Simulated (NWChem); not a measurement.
# Correlation energy of imidazole (C$_{3}$H$_{4}$N$_{2}$)

SMILES: c1c[nH]cn1
```xyz
9

C      0.8914     0.7617     0.0000
C      0.9839    -0.6129     0.0000
N     -0.3200    -1.0584     0.0000
C     -1.1249     0.0466     0.0000
N     -0.4237     1.1565     0.0000
H      1.7070     1.4842     0.0000
H      1.8322    -1.2927     0.0000
H     -0.6227    -2.0250     0.0000
H     -2.2130    -0.0265     0.0000
```
Charge 0, spin multiplicity 1.

The numbers come from NWChem runs, not from measurements. The geometry was optimised at B3LYP/def2-SVP, a minimum by its harmonic frequencies.

Basis set: STO-3G. Each correlation energy counts from its own Hartree-Fock reference.

The correlated methods keep 5 core orbitals frozen. No row is a measurement; the coupled-cluster row has its own basis-set and correlation limits.

Problem. For the correlation energy, MP2 gives -288.3 mHa and SCS-MP2 gives -294.0 mHa. What do CR-CCSD[T], CR-CCSD(T), CCSD give?

Solution. CR-CCSD[T]: -343.8 mHa; CR-CCSD(T): -343.5 mHa; CCSD: -337.4 mHa.
